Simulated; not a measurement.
# SrCl2 (Fm-3m, relaxed from the CdCl2 (3R octahedral) bulk prototype): optics inputs, tried as typed, part 2 of 2

Which of these optics inputs for SrCl2 (Fm-3m, relaxed from the CdCl2 (3R octahedral) bulk prototype) end well? Each is run as it stands.

Plane waves, PAW; the settings change from run to run, as each input shows. The steps go on from the part before.

## Step 4: Try 3

The input, input.yaml:

```yaml
crystal:
  lattice:
    - [2.4567214715, 1.4183888029, 4.015315977]
    - [-2.4567214715, 1.4183888029, 4.015315977]
    - [0.0, -2.8367776058, 4.015315977]
  atoms:
    - { symbol: Sr, position: [0.0, 0.0, 0.0] }
    - { symbol: Cl, position: [0.2499511369, 0.2499511369, 0.2499511369] }
    - { symbol: Cl, position: [0.7500488631, 0.7500488631, 0.7500488631] }
kpoints:
  mp_grid: { grid: [4, 4, 4] }
hamiltonian:
  xc: pbesol
scf:
  occupations: { method: fixed }
output:
  optics:
    e_range: [2, 10]
    de: 0.05
    sigma: 0.25
    scissors: 2.5
    scheme: fermi_dirac
    bands: auto
```

Launch:

```
$ dft run input.yaml --threads 4 --pin off --max-ram 3686MiB --backend cpu --events-out ev --progress --plain --runs-dir out
```

The program printed:

```text
Warning: RAYON_NUM_THREADS=4 ignored (pool sized by the plan → 4); use --threads N
Engine: dft, x86_64-unknown-linux-gnu
Pseudopotentials: kind: paw
Pseudopotential: Sr, paw, valence charge 10, recommended cutoff 420 eV (normal), Sr.paw
Pseudopotential: Cl, paw, valence charge 7, recommended cutoff 420 eV (normal), Cl.paw
Functional definition: PBEsol
  exchange = pbesol_x
  correlation = pbesol_c
Crystal: 3 atoms, lattice volume = 83.950 Å³
Basis set: ecut = 420 eV, 1639 PW (Γ)
Bands: 16, of which v1, the nominal top of the filled ones, is band 12 counted from 1 (11 counted from 0)
Symmetry: 12 space group operations
Space group: R-3m (ITA 166), of the structure as read, at distance tolerance 4.4e-5 Å
k-points: 13 of 64
Non-local potential: Sr, projectors of the file, l = 0: 3, l = 1: 2, l = 2: 2
Non-local potential: Cl, projectors of the file, l = 0: 2, l = 1: 2, l = 2: 2
PAW form: soft (Blöchl's): semilocal exchange-correlation on the pseudo side does not see the compensation charge
PAW frozen core: Sr, regenerated for the run's functional, and the local potential with it (the file was generated under x = pbe(κ = 0.804, μ = 0.2195149727645171), c = pbe(β = 0.06672455060314922))
PAW frozen core: Cl, regenerated for the run's functional, and the local potential with it (the file was generated under x = pbe(κ = 0.804, μ = 0.2195149727645171), c = pbe(β = 0.06672455060314922))
PAW one-centre angular grid: Sr, 110 points (default); XC on 64 Gauss nodes
PAW one-centre angular grid: Cl, 110 points (default); XC on 64 Gauss nodes
Initial density: superposition of atomic densities (neutral atoms: chi_scale 0, normalization atom), corrected by the library's trained network
Initial wavefunctions: pseudopotential atomic-orbital guess
Functional: x = pbesol(κ = 0.804, μ = 0.12345679012345678), c = pbesol(β = 0.046)
SCF iter   1: F=—  HF=-5621.368488 eV  |F-HF|=—  |Δ(HF+E_count)|=         —  Δρ=3.98e-3  dr2=1.97e-2  ethr=1.77e-3  ⟨swp⟩=6.2  Hψ=1252  notcnv=0  defer=23
preconditioner: auto → none  [insulator: Δε(μ)=5.121 eV  Ē_g=13.928 eV  n_scr=14 (ndim 8)  ℏωp=19.0 eV  f_vac=0.091  ε∞_Penn≈2.9]
SCF iter   2: F=—  HF=-5621.364059 eV  |F-HF|=—  |Δ(HF+E_count)|=   4.43e-3  Δρ=1.19e-3  dr2=6.89e-4  ethr=8.20e-5  ⟨swp⟩=3.0  Hψ=459  notcnv=0  defer=23
SCF iter   3: F=—  HF=-5621.364085 eV  |F-HF|=—  |Δ(HF+E_count)|=   2.64e-5  Δρ=5.16e-4  dr2=1.19e-4  ethr=2.87e-6  ⟨swp⟩=2.9  Hψ=374  notcnv=0  defer=26
SCF iter   4: F=—  HF=-5621.364157 eV  |F-HF|=—  |Δ(HF+E_count)|=   7.12e-5  Δρ=1.11e-4  dr2=6.09e-6  ethr=4.96e-7  ⟨swp⟩=2.2  Hψ=296  notcnv=0  defer=22
SCF iter   5: F=—  HF=-5621.364173 eV  |F-HF|=—  |Δ(HF+E_count)|=   1.66e-5  Δρ=1.23e-5  dr2=7.78e-8  ethr=2.54e-8  ⟨swp⟩=2.6  Hψ=359  notcnv=0  defer=9
SCF iter   6: F=—  HF=-5621.364167 eV  |F-HF|=—  |Δ(HF+E_count)|=   5.81e-6  Δρ=1.85e-6  dr2=1.59e-9  ethr=3.24e-10  ⟨swp⟩=2.2  Hψ=349  notcnv=0  defer=2
SCF iter   7: F=—  HF=-5621.364167 eV  |F-HF|=—  |Δ(HF+E_count)|=  7.19e-11  Δρ=4.29e-7  dr2=8.89e-11  ethr=6.63e-12  ⟨swp⟩=2.4  Hψ=347  notcnv=0  defer=2
SCF iter   8: F=—  HF=-5621.364167 eV  |F-HF|=—  |Δ(HF+E_count)|=  1.96e-10  Δρ=1.58e-7  dr2=3.45e-11  ethr=1.00e-12  ⟨swp⟩=7.2  Hψ=974  notcnv=0
SCF iter   9: F=-5621.364167 eV  HF=-5621.364167 eV  |F-HF|=1.82e-12  |Δ(HF+E_count)|=  9.09e-13  Δρ=1.74e-8  dr2=2.45e-13  ethr=1.00e-12  ⟨swp⟩=1.5  Hψ=548  notcnv=0
SCF 1 converged in 9 iterations: F = -5621.364167 eV  dr2 = 2.45e-13
NSCF: frozen V_eff on 13 k-points
Optics k sum: 0 of 13 k-points
[...]
NSCF: frozen V_eff on 1 k-points
NSCF: frozen V_eff on 1 k-points
NSCF: frozen V_eff on 1 k-points
output.optics: what the bands over the 60 summed would add to eps1, eps2 and the energy-loss function is held between a lower and an upper bound (6 Lanczos steps). eps1, eps2 and their loss function (loss_summed_bands) are given on every row as the summed bands alone make them. Along an axis, on a row where the two bounds hold the loss function to about 1 % of the greater of itself and 0.5 % of |1/eps|, its cell (loss_completed) is given, with the completed eps1 and eps2 that it is formed of (a cell that is left empty reads nan in the table and null in the record). The two bounds hold it so along every axis on all 161 rows up to 10.000 eV. Under auto the run first worked up to 25.972 eV and, since the loss function's greatest value, with its upper flank down to half of it, did not stand under that energy, then up to 29.500 eV. The run works to bound the rows up to 29.500 eV and no higher ones: a peak of the loss function over that energy may be left empty with no warning. To have the run work for it, set output.optics.bands.spectra_wanted_up_to to a higher energy. perfect_screening_sum, loss_f_sum_n_eff and, beside carriers, perfect_screening_limit are those of loss_summed_bands: over the bounded function the two sums would run over rows that are not all bounded, and lack what the bands left out lay past the top of the energy grid. Bounded is said of the bands left out alone, which are those that the basis at basis.ecutwfc holds: it says nothing of that cutoff, of the k-point mesh, of what the sum inside its cells errs by (eps2_relative_error), of the factors of all_electron_strengths, nor of how far the SCF is converged. The bands left out are taken at the k-points, and what their mean over the points' cells stands off that by is in neither bound: the run's estimate of it, which the test of a row counts in, is 0.00 % of |eps| at the most among the values given; where the mean stood off by over 0.5 % the points' spread read 0.1 to 3 times that
SCF converged after 9 iterations
Free energy (F): -5621.364167 eV
Harris-Foulkes:  -5621.364167 eV  (|F-HF|=1.82e-12)
Internal energy: -5621.364167 eV  (E = F + TS)
E sigma→0 (E₀):  -5621.364167 eV
Fermi energy:    3.132745 eV
--- Per-component energies (eV) ---
  E_band       = -146.049301
  E_kinetic    = 567.303274
  E_local      = -1175.029150  (includes V_loc(G=0)·N_el)
  E_nonlocal   = 261.089568
  E_hartree    = 321.164205
  E_xc         = -384.435257
  E_vxc        = -405.353318  (∫ρ·V_xc dr)
  E_paw        = -3928.193742  (= ΣΔE_a)
  E_vpaw       = -36.388272  (= ΣTr[D̂ρ^β])
  E_aug_tail   = 0.000187  (compensation charges beyond the density's cutoff)
  E_ewald      = -1283.554463
  E_core_change = 0.291212  (= ΣΔE_core)
  E_smearing   = -0.000000  (= −TS)
  E_closure    = -0.000000  (closes the sum)
  Σ components = -5621.364167   (vs F -5621.364167, Δ=0.00e0)
--- Band table (eV; the first three rows and the last of 13) ---
  k-point 0: bands = ["-29.5785", "-11.6019", "-11.6018", "-11.6018", "-10.1926", "-9.3041", "0.9323", "0.9339", "0.9339", "2.7875", "2.7875", "2.7888", "8.3169", "9.1044", "9.1044", "11.9528"]
  k-point 1: bands = ["-29.5767", "-11.7916", "-11.6096", "-11.6096", "-9.8880", "-9.4036", "1.1564", "1.1571", "1.3158", "2.1740", "2.4700", "2.4701", "9.4529", "9.5144", "9.5173", "10.8056"]
  k-point 2: bands = ["-29.5749", "-11.9276", "-11.6173", "-11.6173", "-9.7769", "-9.3491", "1.5076", "1.5093", "1.5810", "1.7676", "2.0521", "2.0548", "9.7581", "9.7630", "10.6044", "10.8302"]
  k-point 12: bands = ["-29.5750", "-11.9273", "-11.6172", "-11.6172", "-9.7762", "-9.3502", "1.5096", "1.5096", "1.5812", "1.7678", "2.0528", "2.0528", "9.7587", "9.7587", "10.5997", "10.8283"]
```

It took 6.8 s on 4 threads of Intel Xeon Platinum 8488C (Sapphire Rapids), shared host; peak memory 0.62 GiB.

From the head of optics.tsv:

```
# eps_inf(xx yy zz) = 2.837450 2.837450 2.837777
# eps_inf_bands = all
# eps_inf_summed_bands(xx yy zz) = 2.830110 2.830110 2.830432
# eps_inf_completed(xx yy zz) = 2.837450 2.837450 2.837777
# eps2_relative_error = 0.0009
# eps_inf_relative_error = 0.0038
# f_sum_n_eff(xx yy zz) = 20.323047 20.323047 20.325893 of n_electrons = 24.000000
# n_bands = 60
# n_bands_set_by = photon_energy
# valid_up_to_ev = 33.094502
# least_direct_gap_ev = 5.354811e0 at k(fractional) = 0.000000 -0.500000 -0.500000, k_point = 6, channel = 0, bands = 11 12 (counted from 0)
```

The dielectric function from optics.tsv (yy equals xx), one row in 4:

```
E (eV)  ε₂ xx  ε₂ zz  ε₁ xx  ε₁ zz
  7.00   0.01   0.01   4.00   4.01
  7.20   0.02   0.02   4.16   4.16
  7.40   0.04   0.04   4.34   4.34
  7.60   0.07   0.07   4.55   4.55
  7.80   0.15   0.15   4.81   4.81
  8.00   0.28   0.28   5.10   5.10
  8.20   0.49   0.49   5.41   5.41
  8.40   0.78   0.78   5.72   5.72
  8.60   1.15   1.15   6.01   6.01
  8.80   1.60   1.60   6.28   6.28
  9.00   2.14   2.14   6.52   6.52
  9.20   2.83   2.83   6.74   6.74
  9.40   3.75   3.76   6.82   6.83
  9.60   4.86   4.87   6.56   6.56
  9.80   5.93   5.94   5.80   5.79
 10.00   6.61   6.62   4.61   4.61
```

## Step 5: How the runs ended

The summary covers parts 1 to 2.

| try | settings | ended | result | fault | time |
| --- | --- | --- | --- | --- | --- |
| 1 | PBE, 1×1×1, gaussian width 0.4 eV, scissors 1 eV | converged | ε∞ 3.07 (xx, yy), 3.08 (zz); tallest peak of ε₂: no peak (range ends at 6.0 eV) | the mesh is a single k point | 3.1 s |
| 2 | r2SCAN, 6×6×6, fermi-dirac width 0.4 eV, scissors 1 eV | converged | ε∞ 2.85; tallest peak of ε₂: 5.2 at 9.50 eV |  | 4.9 s |
| 3 | PBEsol, 4×4×4, fermi-dirac width 0.25 eV, scissors 2.5 eV | converged | ε∞ 2.84; tallest peak of ε₂: no peak (range ends at 10.0 eV) |  | 6.8 s |

3 converged. These numbers test the settings; they aren't properties of the solid.
